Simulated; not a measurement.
A first try at an atomisation energy of BrH₄NSi, SMILES N[SiH2]Br, using the program through its Python package.

The script, `brh4nsi.py`:
```python
from collections import Counter

import dft as az


def energy_of(molecule, charge=0, unpaired=0):
    calc = (
        molecule.calculation()
        .basis(gaussian="cc-pVDZ")
        .correlation("ccsd_t")
    )
    if charge:
        calc = calc.charge(charge)
    if unpaired:
        calc = calc.spin("collinear", total=unpaired)
    return calc.report["free_energy_ev"]


def main() -> None:
    geometry_ang = [
        ("N", (-0.9633, -0.4919, -0.2375)),
        ("Si", (0.5037, -0.0662, 0.4011)),
        ("Br", (1.2133, 1.644, -0.7932)),
        ("H", (-0.8223, -0.6337, -1.2436)),
        ("H", (-1.5987, 0.3731, -0.2184)),
        ("H", (0.314, 0.3411, 1.8124)),
        ("H", (1.4146, -1.2345, 0.2335)),
    ]
    brh4nsi = az.Crystal.molecule()
    for symbol, xyz in geometry_ang:
        brh4nsi = brh4nsi.atom(symbol, xyz)

    unpaired = {"N": 3, "Si": 2, "Br": 1, "H": 1}
    counts = Counter(site.symbol for site in brh4nsi.cartesian_sites)
    atom_energy = {s: energy_of(az.Crystal.molecule().atom(s, (0, 0, 0)), 0, unpaired[s]) for s in counts}
    whole = energy_of(brh4nsi, 0, 0)
    for s, e in atom_energy.items():
        print(f"{s:2s} x{counts[s]}  {e:14.5f} eV")
    print(f"BrH4NSi: {whole:.5f} eV")
    split = sum(counts[s] * e for s, e in atom_energy.items()) - whole
    print(f"atomisation energy (no zero-point term): {split:.3f} eV, {split / sum(counts.values()):.3f} eV an atom")


if __name__ == "__main__":
    main()
```

`python brh4nsi.py` gives:
```text
Traceback (most recent call last):
  File "brh4nsi.py", line 45, in <module>
    main()
    ~~~~^^
  File "brh4nsi.py", line 35, in main
    atom_energy = {s: energy_of(az.Crystal.molecule().atom(s, (0, 0, 0)), 0, unpaired[s]) for s in counts}
                      ~~~~~~~~~^^^^^^^^^^^^^^^^^^^^^^^^^^^^^^^^^^^^^^^^^^^^^^^^^^^^^^^^^^
  File "brh4nsi.py", line 16, in energy_of
    return calc.report["free_energy_ev"]
           ^^^^^^^^^^^
AttributeError: 'Calculation' object has no attribute 'report'
```

What is wrong, and how is it mended?

The fault: the calculation is never run. The change:

```diff
--- before
+++ after
@@ -15,3 +15,3 @@
         calc = calc.spin("collinear", total=unpaired)
-    return calc.report["free_energy_ev"]
+    return calc.run().report["free_energy_ev"]
```

With that change:

```console
$ python brh4nsi.py
N  x1     -1482.43554 eV
Si x1     -7861.78005 eV
Br x1    -70000.94230 eV
H  x4       -13.58606 eV
BrH4NSi: -79419.28126 eV
atomisation energy (no zero-point term): 19.779 eV, 2.826 eV an atom
```

Total energies depend on the basis set; only differences at equal settings carry meaning. The geometry is a force-field or estimated start, not a minimum of this method, and the basis set is short of its limit. All parts are taken at fixed geometry, without zero-point energy. In double-zeta sets correlated atomisation energies come out some 10 to 15 % low. For Al to Cl the sets with a tight d function, cc-pV(X+d)Z, are usual. The spin-orbit lowering of heavy atoms is left out. It ran for 10 s on 1 thread of Arm Neoverse V1 (shared host), peak memory 0.27 GiB.
